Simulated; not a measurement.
# Hf4Co4H: the cost of one run

Program: an electronic-structure code. Level of theory: DFT PBE, scalar-relativistic, plane waves, PAW. These are calculated values, not measurements.

3 further runs of the same task are left out: 1 that didn't finish, 2 set aside as unsound or not needed.

### Step 1. The starting structure

It takes space group Pm-3m (No. 221, cubic). The conventional cell has a = 3.170 Å, b = 3.170 Å, c = 3.170 Å, α = 90.00°, β = 90.00°, γ = 90.00°. Hf (site symmetry m-3m) is surrounded by 8 Co at 2.75 Å. Around Co (site symmetry m-3m) lie 8 Hf at 2.75 Å.

Structure file:

```cif
data_structure
_symmetry_space_group_name_H-M 'P 1'
_symmetry_Int_Tables_number 1
_cell_length_a 3.1698
_cell_length_b 3.1698
_cell_length_c 3.1698
_cell_angle_alpha 90.000
_cell_angle_beta 90.000
_cell_angle_gamma 90.000
_cell_volume 31.85
loop_
_atom_site_label
_atom_site_type_symbol
_atom_site_fract_x
_atom_site_fract_y
_atom_site_fract_z
_atom_site_occupancy
Hf1 Hf 0.50000 0.50000 0.50000 1
Co1 Co 0.00000 0.00000 0.00000 1
```

It is the result of an earlier relaxation at this level (volume 15.92 Å³/atom; gap on the mesh: none (metal), site moments up to 1.1 μB).

Its energy, with the smearing taken to zero, is -20848.2774 eV for the 2-atom cell on a 12×12×12 mesh; differences below count from it.

### Step 2. Case: 1 H put on empty site 1 in a repeat of 4 host cells

The empty site lies 1.58 Å from the nearest host atom; the cell of 4 host cells is widened for the start only if the site is tight.

The cell holds 4 Hf, 4 Co, 1 H: a = 6.340 Å, b = 6.340 Å, c = 3.170 Å, α = 90.00°, β = 90.00°, γ = 90.00°.

### Step 3. Probe: one point at the start

File input.yaml:

```yaml
crystal:
  lattice:
    - [6.3396629882, 0.0, 0.0]
    - [0.0, 6.3396629882, 0.0]
    - [0.0, 0.0, 3.1698314941]
  atoms:
    - { symbol: Hf, position: [0.25, 0.25, 0.5] }
    - { symbol: Hf, position: [0.25, 0.75, 0.5] }
    - { symbol: Hf, position: [0.75, 0.25, 0.5] }
    - { symbol: Hf, position: [0.75, 0.75, 0.5] }
    - { symbol: Co, position: [0.0, 0.0, 0.0], spin: 1.2 }
    - { symbol: Co, position: [0.0, 0.5, 0.0], spin: 1.2 }
    - { symbol: Co, position: [0.5, 0.0, 0.0], spin: 1.2 }
    - { symbol: Co, position: [0.5, 0.5, 0.0], spin: 1.2 }
    - { symbol: H, position: [0.0, 0.0, 0.5] }
basis:
  ecutwfc: 420
kpoints:
  mp_grid: { grid: [4, 4, 6] }
hamiltonian:
  xc: pbe
scf:
  occupations: { method: gaussian, width: 0.1 }
  lower_state_search: "off"
output:
  forces: true
  stress: true
  eigenvalues: true
  populations: true
magnetization:
  spin_polarized: true
```

Started as:

```bash
$ dft run input.yaml --threads 2 --pin off --max-ram 5120MiB --backend cpu --events-out ev --progress --plain --runs-dir out
```

**Question.** How long does this run take on 2 threads of Arm Neoverse V1, shared host, and how much memory does it need?

About 82 s, with a peak of 0.79 GiB.
